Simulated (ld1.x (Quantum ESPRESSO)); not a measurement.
# Fr, PAW: a sweep of the rcutus of the s waves

Aim: generate and test one potential in full, then change the rcutus of the s waves and see what happens to hardness, ghosts and transferability.

Method: ld1.x (Quantum ESPRESSO) 7.5, LDA (PW92), scalar-relativistic.

6 further runs of the same task are left out: 5 that didn't finish, 1 set aside as unsound or not needed.

### 1 The design

The settings as typed:

| Quantity | Value |
| --- | --- |
| element | francium (Fr, Z = 87) |
| type | PAW |
| frozen core | [Xe] 4f14 5d10 |
| valence charge | 9 |
| reference configuration | 6s2 6p6 6d0 7s1 7p0 |
| partial waves | 6s (bound): rcut 2.84, rcutus 3.02 bohr; 7s (bound): rcut 2.84, rcutus 3.02 bohr; 6p (bound): rcut 2.95, rcutus 3.70 bohr; 7p (bound, empty): rcut 2.95, rcutus 3.70 bohr; 6d (bound, empty): rcut 3.65, rcutus 4.60 bohr; 6d channel at 3.4 Ry: rcut 3.65, rcutus 4.60 bohr |
| local potential | all-electron potential smoothed inside 4.20 bohr (lloc = -1) |
| core correction | a·sin(br)/r model core inside 1.85 bohr |
| augmentation charge | BESSEL, radius 2.45 bohr |

The outer shells as boxes (Hund's rule for the drawing; the calculation is spin-unpolarised):

```
[Xe] core
4f [↑↓][↑↓][↑↓][↑↓][↑↓][↑↓][↑↓]
5d [↑↓][↑↓][↑↓][↑↓][↑↓]
6s [↑↓]
6p [↑↓][↑↓][↑↓]
6d [  ][  ][  ][  ][  ]
7s [↑ ]
7p [  ][  ][  ]
```

The nodes and maxima of the atom's own shells, from an earlier all-electron run, set the scale for the radii.

All-electron outer shells of the reference configuration (LDA (PW92), scalar-relativistic, ld1.x):

```tsv
shell	level (eV)	outermost node (bohr)	outermost maximum (bohr)
5p	-143.57	0.44	0.79
5d	-57.70	0.47	0.91
6s	-28.70	0.88	1.58
6p	-12.34	1.01	1.93
7s	-2.33	2.12	4.52
7p	-0.65	2.80	6.83
6d	-0.31	1.29	4.36
```

### 2 Generation of the first potential

Fr.in

```
 &input
   title='Fr', zed=87., rel=1, dft='PW', iswitch=3,
   config='[Rn] 6d0 7s1 7p0',
   nld=3, rlderiv=5.00, eminld=-4.0, emaxld=5.0, deld=0.02
 /
 &inputp
   pseudotype=3, lpaw=.true., tm=.true., lloc=-1, rcloc=4.20,
   nlcc=.true., rcore=1.85,
   which_augfun='BESSEL', rmatch_augfun=2.45,
   file_pseudopw='Fr.UPF', file_wfcaegen='ae.wfc', file_wfcncgen='nc.wfc', file_beta='beta', file_chi='chi', file_wfcusgen='us.wfc'
 /
6
6S  1  0   2.00   0.00  2.84  3.02  0.0
7S  2  0   1.00   0.00  2.84  3.02  0.0
6P  2  1   6.00   0.00  2.95  3.70  0.0
7P  3  1   0.00   0.00  2.95  3.70  0.0
6D  3  2   0.00   0.00  3.65  4.60  0.0
6D  3  2   0.00   3.40  3.65  4.60  0.0
 &test
   configts(1)='6s2 6p6 6d0 7s1 7p0'
 /
```

Started as:

```bash
ld1.x < Fr.in > Fr.out
```

The output, Fr.out (without the banner and most projector matrices):

```text
     Program LD1 v.7.5
     --------------------------- All-electron run ----------------------------

     Fr
     scalar relativistic calculation

     atomic number is 87.00
     dft =PW   lsd =0 sic =0 latt =0  beta=0.20 tr2=1.0E-14
     Exchange-correlation= PW
                           (   1   4   0   0   0   0   0)
     mesh =1287 r(mesh) = 100.39294 a.u. xmin = -7.00 dx = 0.01250
     1 Ry =  13.60569312 eV, c = 137.03599908

     n l     nl                  e(Ry)          e(Ha)          e(eV)
     1 0     1S 1( 2.00)     -7448.5818     -3724.2909   -101343.1186
     2 0     2S 1( 2.00)     -1362.7157      -681.3578    -18540.6910
     2 1     2P 1( 6.00)     -1151.8497      -575.9249    -15671.7142
     3 0     3S 1( 2.00)      -336.1145      -168.0573     -4573.0709
     3 1     3P 1( 6.00)      -276.7215      -138.3608     -3764.9879
     4 0     4S 1( 2.00)       -81.2560       -40.6280     -1105.5436
     4 1     4P 1( 6.00)       -61.8211       -30.9106      -841.1194
     3 2     3D 1(10.00)      -220.7824      -110.3912     -3003.8977
     5 0     5S 1( 2.00)       -16.3113        -8.1557      -221.9266
     5 1     5P 1( 6.00)       -10.5519        -5.2760      -143.5660
     4 2     4D 1(10.00)       -40.8027       -20.4014      -555.1496
     6 0     6S 1( 2.00)        -2.1093        -1.0547       -28.6985
     5 2     5D 1(10.00)        -4.2410        -2.1205       -57.7022
     4 3     4F 1(14.00)       -17.9698        -8.9849      -244.4919
     6 1     6P 1( 6.00)        -0.9069        -0.4535       -12.3393
     6 2     6D 1( 0.00)        -0.0229        -0.0115        -0.3116
     7 0     7S 1( 1.00)        -0.1715        -0.0858        -2.3338
     7 1     7P 1( 0.00)        -0.0478        -0.0239        -0.6510

     final scf error:  2.9E-15 reached in  26 iterations

     Etot =  -48492.183785 Ry,  -24246.091892 Ha, -659769.771441 eV

     Ekin =   55862.108186 Ry,   27931.054093 Ha,  760042.701182 eV
     Encl = -121872.727039 Ry,  -60936.363519 Ha,-1658162.924153 eV
     Eh   =   18349.330769 Ry,    9174.665384 Ha,  249655.363451 eV
     Exc  =    -830.895701 Ry,    -415.447850 Ha,  -11304.911921 eV

     normalization and overlap integrals

     s(1S/1S) =  1.000000  <r> =   0.0148  <r2> =    0.0003  r(max) =   0.0090
     s(2S/2S) =  1.000000  <r> =   0.0622  <r2> =    0.0046  r(max) =   0.0528
     s(2P/2P) =  1.000000  <r> =   0.0572  <r2> =    0.0040  r(max) =   0.0443
     s(3S/3S) =  1.000000  <r> =   0.1605  <r2> =    0.0295  r(max) =   0.1491
     s(3P/3P) =  1.000000  <r> =   0.1636  <r2> =    0.0311  r(max) =   0.1491
     s(4S/4S) =  1.000000  <r> =   0.3503  <r2> =    0.1384  r(max) =   0.3317
     s(4P/4P) =  1.000000  <r> =   0.3754  <r2> =    0.1600  r(max) =   0.3531
     s(3D/3D) =  1.000000  <r> =   0.1484  <r2> =    0.0258  r(max) =   0.1220
     s(5S/5S) =  1.000000  <r> =   0.7491  <r2> =    0.6277  r(max) =   0.7023
     s(5P/5P) =  1.000000  <r> =   0.8474  <r2> =    0.8070  r(max) =   0.7859
     s(4D/4D) =  1.000000  <r> =   0.3916  <r2> =    0.1766  r(max) =   0.3576
     s(6S/6S) =  1.000000  <r> =   1.7576  <r2> =    3.4661  r(max) =   1.5826
     s(5D/5D) =  1.000000  <r> =   1.0348  <r2> =    1.2230  r(max) =   0.9131
     s(4F/4F) =  1.000000  <r> =   0.3972  <r2> =    0.1864  r(max) =   0.3156
     s(6P/6P) =  1.000000  <r> =   2.2600  <r2> =    5.8089  r(max) =   1.9330
     s(6D/6D) =  1.000000  <r> =   6.5870  <r2> =   54.9949  r(max) =   4.3562
     s(7S/7S) =  1.000000  <r> =   5.3855  <r2> =   33.0139  r(max) =   4.5226
     s(7P/7P) =  1.000000  <r> =   8.1979  <r2> =   76.9544  r(max) =   6.8318

     ------------------------ End of All-electron run ------------------------

     --------------------- Generating PAW atomic setup --------------------

      Generating local potential from pseudized AE potential:
      Matching radius rcloc =   4.2000

      Local pseudo, rcloc= 4.196 Estimated cut-off energy=     3.63 Ry

      Computing core charge for nlcc:

       r > 1.86 : true rho core
       r < 1.86 : rho core = a sin(br)/r    a=   1.88  b=   1.50

      Integrated core pseudo-charge :   2.78
      Wfc-us  6S rcutus= 3.032  Estimated cut-off energy=     6.13 Ry
      Wfc-us  7S rcutus= 3.032  Estimated cut-off energy=    12.42 Ry
      Wfc-us  6P rcutus= 3.703  Estimated cut-off energy=     6.25 Ry
      Wfc-us  7P rcutus= 3.703  Estimated cut-off energy=    11.62 Ry
      Wfc-us  6D rcutus= 4.637  Estimated cut-off energy=     5.17 Ry
      Wfc-us  6D rcutus= 4.637  Estimated cut-off energy=     9.30 Ry

     Required augmentation: BESSEL   radius:    2.450000
     Suggested rho cutoff for augmentation:  16.52 Ry

     Estimated PAW energy = -860.540020 Ryd

     The PAW screened D coefficients
    -6.89808    -2.92034     0.00000     0.00000     0.00000     0.00000
    -2.92034    -1.84965     0.00000     0.00000     0.00000     0.00000
     0.00000     0.00000    -2.23463    -0.95983     0.00000     0.00000
     0.00000     0.00000    -0.95983    -0.68242     0.00000     0.00000
     0.00000     0.00000     0.00000     0.00000    -0.12608    -0.02295
     0.00000     0.00000     0.00000     0.00000    -0.02295     0.20345

     The PAW descreened D coefficients (US)
    -4.58155    -1.35127     0.00000     0.00000     0.00000     0.00000
    -1.35127    -0.88087     0.00000     0.00000     0.00000     0.00000
     0.00000     0.00000    -2.26593    -0.53995     0.00000     0.00000
     0.00000     0.00000    -0.53995    -0.33816     0.00000     0.00000
     0.00000     0.00000     0.00000     0.00000    -0.14847    -0.08155
     0.00000     0.00000     0.00000     0.00000    -0.08155     0.10501

     ------------------- End of pseudopotential generation -------------------

     [... the all-electron block is printed once more ...]


     Computing logarithmic derivative in   5.02971
     Computing logarithmic derivative in   5.02971
     Computing the partial wave expansion
     R is outside the sphere for l=    0 j= 0.00
     R is outside the sphere for l=    0 j= 0.00
     R is outside the sphere for l=    1 j= 0.00
     R is outside the sphere for l=    1 j= 0.00
     R is outside the sphere for l=    2 j= 0.00
     R is outside the sphere for l=    2 j= 0.00

     ---------------------- Testing the pseudopotential ----------------------

     Fr
     scalar relativistic calculation

     atomic number is 87.00   valence charge is  9.00
     dft = SLA  PW   NOGX NOGC   lsd =0 sic =0 latt =0  beta=0.20 tr2=1.0E-14
     mesh =1287 r(mesh) = 100.39294 xmin = -7.00 dx = 0.01250

     n l     nl             e AE (Ry)        e PS (Ry)    De AE-PS (Ry)
     1 0     6S   1( 2.00)       -2.10930       -2.10929       -0.00001
     2 1     6P   1( 6.00)       -0.90692       -0.90692       -0.00001
     3 2     6D   1( 0.00)       -0.02290       -0.02290       -0.00000
     2 0     7S   1( 1.00)       -0.17153       -0.17153       -0.00000
     3 1     7P   1( 0.00)       -0.04785       -0.04785       -0.00000

     eps = 3.3E-15  iter =  4

     Etot =  -48492.183785 Ry,  -24246.091892 Ha, -659769.771441 eV
     Etotps =  -860.540018 Ry,    -430.270009 Ha,  -11708.243411 eV

     Ekin =      86.766706 Ry,      43.383353 Ha,    1180.521174 eV
     Encl =    -147.005457 Ry,     -73.502728 Ha,   -2000.111130 eV
     Ehrt =      30.594461 Ry,      15.297230 Ha,     416.258841 eV
     Ecxc =    -830.895728 Ry,    -415.447864 Ha,  -11304.912296 eV
     (Ecc =      -2.134554 Ry,      -1.067277 Ha,     -29.042092 eV)

     ---------------------- End of pseudopotential test ----------------------
```

It took 1.8 s on 1 thread of Neoverse-V1, shared host. This counts the later configuration tests of the new file too.

All-electron and pseudo partial waves u(r) = r·R(r), from the program's wave files:

```tsv
r (bohr)	6s AE	6s PS
0.230	0.2558	0.2626
0.460	-0.2463	0.5030
0.690	-0.4216	0.7018
0.920	0.1025	0.8451
1.150	0.5962	0.9253
1.380	0.8488	0.9428
1.610	0.9011	0.9044
1.840	0.8375	0.8227
2.070	0.7223	0.7134
2.300	0.5946	0.5927
2.530	0.4745	0.4751
2.760	0.3705	0.3709
2.990	0.2847	0.2847
3.220	0.2163	0.2163
3.450	0.1628	0.1628
3.680	0.1217	0.1217
3.910	0.0905	0.0905
4.140	0.0669	0.0669
4.370	0.0494	0.0494
4.600	0.0363	0.0363
4.830	0.0266	0.0266
5.060	0.0195	0.0195
5.290	0.0143	0.0143
5.520	0.0104	0.0104
5.750	0.0076	0.0076
5.980	0.0055	0.0055
```

### 3 Testing the new file in other configurations

Fr.test.in

```
 &input
   title='Fr', zed=87., rel=1, dft='PW', iswitch=2,
   config='[Rn] 6d0 7s1 7p0'
 /
 &test
   file_pseudo='Fr.UPF', nconf=10,
   configts(1)='6s2 6p6 6d0 7s1 7p0',
   configts(2)='6s2 6p6 6d0 7s0 7p0',
   configts(3)='6s2 6p6 6d0 7s0.5 7p0',
   configts(4)='6s2 6p6 6d0 7s0 7p1',
   configts(5)='6s1 6p6 6d0 7s1 7p0',
   configts(6)='6s2 6p6 6d1 7s0 7p0',
   configts(7)='6s2 6p5 6d0 7s1 7p0',
   configts(8)='6s2 6p6 6d0.5 7s0.5 7p0',
   configts(9)='6s2 6p6 6d0 7s1 7p0', lsdts(9)=1,
   configts(10)='6s2 6p6 6d0 7s0.5 7p0', lsdts(10)=1
 /
```

Started as:

```bash
ld1.x < Fr.test.in > Fr.test.out
```

Fr.test.out, the pseudopotential blocks:

```text
     ---------------------- Testing the pseudopotential ----------------------

     Fr
     scalar relativistic calculation

     atomic number is 87.00   valence charge is  9.00
     dft =SLA  PW   NOGX NOGC   lsd =0 sic =0 latt =0  beta=0.20 tr2=1.0E-14
     mesh =1287 r(mesh) = 100.39294 xmin = -7.00 dx = 0.01250

     n l     nl             e AE (Ry)        e PS (Ry)    De AE-PS (Ry)
     1 0     6S   1( 2.00)       -2.10930       -2.10929       -0.00001
     2 1     6P   1( 6.00)       -0.90692       -0.90692       -0.00001
     3 2     6D   1( 0.00)       -0.02290       -0.02290       -0.00000
     2 0     7S   1( 1.00)       -0.17153       -0.17153       -0.00000
     3 1     7P   1( 0.00)       -0.04785       -0.04785       -0.00000

     eps = 3.1E-15  iter =  4

     Etot =  -48492.183785 Ry,  -24246.091892 Ha, -659769.771441 eV
     Etotps =  -860.540018 Ry,    -430.270009 Ha,  -11708.243412 eV

     Ekin =      86.766706 Ry,      43.383353 Ha,    1180.521175 eV
     Encl =    -147.005457 Ry,     -73.502728 Ha,   -2000.111131 eV
     Ehrt =      30.594461 Ry,      15.297230 Ha,     416.258841 eV
     Ecxc =    -830.895728 Ry,    -415.447864 Ha,  -11304.912296 eV
     (Ecc =      -2.134554 Ry,      -1.067277 Ha,     -29.042092 eV)

     ---------------------- End of pseudopotential test ----------------------

     ---------------------- Testing the pseudopotential ----------------------

     Fr
     scalar relativistic calculation

     atomic number is 87.00   valence charge is  9.00
     dft =SLA  PW   NOGX NOGC   lsd =0 sic =0 latt =0  beta=0.20 tr2=1.0E-14
     mesh =1287 r(mesh) = 100.39294 xmin = -7.00 dx = 0.01250

     n l     nl             e AE (Ry)        e PS (Ry)    De AE-PS (Ry)
     1 0     6S   1( 2.00)       -2.50255       -2.50195       -0.00060
     2 1     6P   1( 6.00)       -1.29411       -1.29382       -0.00029
     3 2     6D   1( 0.00)       -0.30426       -0.30386       -0.00040
     2 0     7S   1( 0.00)       -0.44069       -0.44059       -0.00010
     3 1     7P   1( 0.00)       -0.23984       -0.23988        0.00003

     eps = 1.2E-16  iter =  9

     Etot =  -48491.875808 Ry,  -24245.937904 Ha, -659765.581207 eV
     Etotps =  -860.232060 Ry,    -430.116030 Ha,  -11704.053421 eV
     dEtot_ae =       0.307976 Ry
     dEtot_ps =       0.307959 Ry,   Delta E=       0.000018 Ry

     Ekin =      86.444711 Ry,      43.222356 Ha,    1176.140213 eV
     Encl =    -143.291423 Ry,     -71.645712 Ha,   -1949.579133 eV
     Ehrt =      27.286067 Ry,      13.643034 Ha,     371.245858 eV
     Ecxc =    -830.671415 Ry,    -415.335707 Ha,  -11301.860358 eV
     (Ecc =      -2.134554 Ry,      -1.067277 Ha,     -29.042092 eV)

     ---------------------- End of pseudopotential test ----------------------

     ---------------------- Testing the pseudopotential ----------------------

     Fr
     scalar relativistic calculation

     atomic number is 87.00   valence charge is  9.00
     dft =SLA  PW   NOGX NOGC   lsd =0 sic =0 latt =0  beta=0.20 tr2=1.0E-14
     mesh =1287 r(mesh) = 100.39294 xmin = -7.00 dx = 0.01250

     n l     nl             e AE (Ry)        e PS (Ry)    De AE-PS (Ry)
     1 0     6S   1( 2.00)       -2.29494       -2.29474       -0.00020
     2 1     6P   1( 6.00)       -1.09031       -1.09023       -0.00008
     3 2     6D   1( 0.00)       -0.15713       -0.15709       -0.00004
     2 0     7S   1( 0.50)       -0.30806       -0.30804       -0.00002
     3 1     7P   1( 0.00)       -0.15145       -0.15147        0.00002

     eps = 3.5E-15  iter = 16

     Etot =  -48492.064265 Ry,  -24246.032133 Ha, -659768.145297 eV
     Etotps =  -860.420511 Ry,    -430.210255 Ha,  -11706.617426 eV
     dEtot_ae =       0.119519 Ry
     dEtot_ps =       0.119508 Ry,   Delta E=       0.000012 Ry

     Ekin =      86.640479 Ry,      43.320239 Ha,    1178.803766 eV
     Encl =    -145.265114 Ry,     -72.632557 Ha,   -1976.432557 eV
     Ehrt =      28.989456 Ry,      14.494728 Ha,     394.421636 eV
     Ecxc =    -830.785331 Ry,    -415.392666 Ha,  -11303.410271 eV
     (Ecc =      -2.134554 Ry,      -1.067277 Ha,     -29.042092 eV)

     ---------------------- End of pseudopotential test ----------------------

     ---------------------- Testing the pseudopotential ----------------------

     Fr
     scalar relativistic calculation

     atomic number is 87.00   valence charge is  9.00
     dft =SLA  PW   NOGX NOGC   lsd =0 sic =0 latt =0  beta=0.20 tr2=1.0E-14
     mesh =1287 r(mesh) = 100.39294 xmin = -7.00 dx = 0.01250

     n l     nl             e AE (Ry)        e PS (Ry)    De AE-PS (Ry)
     1 0     6S   1( 2.00)       -2.21897       -2.21812       -0.00086
     2 1     6P   1( 6.00)       -1.01272       -1.01229       -0.00043
     3 2     6D   1( 0.00)       -0.08249       -0.08241       -0.00008
     2 0     7S   1( 0.00)       -0.22812       -0.22803       -0.00010
     3 1     7P   1( 1.00)       -0.09557       -0.09558        0.00000

     eps = 6.5E-15  iter =  9

     Etot =  -48492.056758 Ry,  -24246.028379 Ha, -659768.043159 eV
     Etotps =  -860.413062 Ry,    -430.206531 Ha,  -11706.516083 eV
     dEtot_ae =       0.127026 Ry
     dEtot_ps =       0.126956 Ry,   Delta E=       0.000070 Ry

     Ekin =      86.676735 Ry,      43.338368 Ha,    1179.297057 eV
     Encl =    -145.947189 Ry,     -72.973594 Ha,   -1985.712662 eV
     Ehrt =      29.668352 Ry,      14.834176 Ha,     403.658495 eV
     Ecxc =    -830.810961 Ry,    -415.405480 Ha,  -11303.758973 eV
     (Ecc =      -2.134554 Ry,      -1.067277 Ha,     -29.042092 eV)

     ---------------------- End of pseudopotential test ----------------------
```

6 tests gave no usable energy difference (6s1 6p6 6d0 7s1 7p0; 6s2 6p6 6d1 7s0 7p0; 6s2 6p5 6d0 7s1 7p0; 6s2 6p6 6d0.5 7s0.5 7p0); the test run stopped with "negative rho".

Excitation and ionisation energies from 6s2 6p6 6d0 7s1 7p0, with the error of the potential.

```csv
valence configuration,charge,ΔE all-electron (eV),error AE − PS (meV)
6s2 6p6 6d0 7s0 7p0,+1,4.190,+0.2
6s2 6p6 6d0 7s0.5 7p0,+0.5,1.626,+0.2
6s2 6p6 6d0 7s0 7p1,0,1.728,+1.0
```

### 4 Scattering by logarithmic derivatives

Taken from the files of the generation run. The phase is arctan(r·u′/u) with u = r·R, unwrapped, with energies in Ry. A pole is an energy at which the radial function vanishes at the test radius. The pseudo phase is shifted by a multiple of π to meet the all-electron one at the reference energy. Levels narrower than the energy grid can be missing from the poles. 

| channel | radius (bohr) | reference (Ry) | poles AE | poles PS | window around the reference with phases within 0.05 rad (Ry) | largest difference near zero (rad) |
| --- | --- | --- | --- | --- | --- | --- |
| s | 5.03 | -0.17 | -2.11, 0.37, 2.83 | -2.11, 0.37, 3.03 | below 1.2 | 0.005 |
| p | 5.03 | -0.05 | -0.89, 0.99, 3.70 | -0.89, 1.00, 4.14 | below 1.8 | 0.002 |
| d | 5.03 | -0.02 | 0.29, 2.12 | 0.30, 2.14 | below 0.8 | 0.043 |

Phases (rad) along the scan:

```tsv
E (Ry)	d AE	d PS	p AE	p PS
-4.00	1.471	1.471	1.468	1.468
-3.52	1.464	1.464	1.461	1.461
-3.04	1.456	1.456	1.452	1.452
-2.56	1.445	1.446	1.440	1.440
-2.08	1.431	1.432	1.424	1.424
-1.60	1.411	1.411	1.398	1.398
-1.12	1.378	1.379	1.337	1.337
-0.64	1.308	1.308	-1.806	-1.806
-0.16	0.907	0.908	-2.060	-2.060
0.32	-1.594	-1.589	-4.139	-4.137
0.80	-1.989	-1.946	-4.652	-4.650
1.28	-4.300	-4.228	-4.783	-4.777
1.76	-4.635	-4.626	-4.947	-4.916
2.24	-4.732	-4.729	-6.586	-5.729
2.72	-4.819	-4.818	-7.677	-7.582
3.20	-5.059	-5.059	-7.796	-7.755
3.68	-7.411	-7.411	-7.852	-7.817
4.16	-7.739	-7.739	-7.898	-7.855
4.64	-7.814	-7.815	-7.959	-7.888
```

### 5 Plane-wave convergence, by spherical Bessel functions

A separate test, outside the generator: the pseudo-atom's Hamiltonian at the reference potential is diagonalised in spherical Bessel functions j_l(qr) that vanish at 20 bohr, with q² up to the cutoff.

All-electron valence levels (Ry): 6s -2.1093, 7s -0.1715, 6p -0.9069, 7p -0.0478, 6d -0.0229. The lowest levels of each channel (Ry) by cutoff; the last column sums, over occupied levels, occupation times the distance from the level at 400 Ry. A positive value at high cutoff is not a bound level.

```tsv
cutoff (Ry)	s #1	s #2	p #1	p #2	d #1	f #1	Σ f·Δε (mRy)
8	-2.1090	-0.1693	-0.9068	-0.0460	-0.0224	0.0810	3.9
10	-2.1092	-0.1713	-0.9069	-0.0471	-0.0224	0.0810	0.8
12	-2.1093	-0.1715	-0.9069	-0.0471	-0.0224	0.0810	0.3
15	-2.1093	-0.1715	-0.9069	-0.0471	-0.0224	0.0810	0.2
400	-2.1093	-0.1715	-0.9069	-0.0472	-0.0224	0.0810	0.0
```

The sum stays within 10 mRy from 8 Ry and within 1 mRy from 10 Ry. The sum leaves out empty levels, which can need more. Ghost test: no level below the all-electron spectrum of its channel (s, p, d, f tested).

(Part 1 of 2 ends here.)
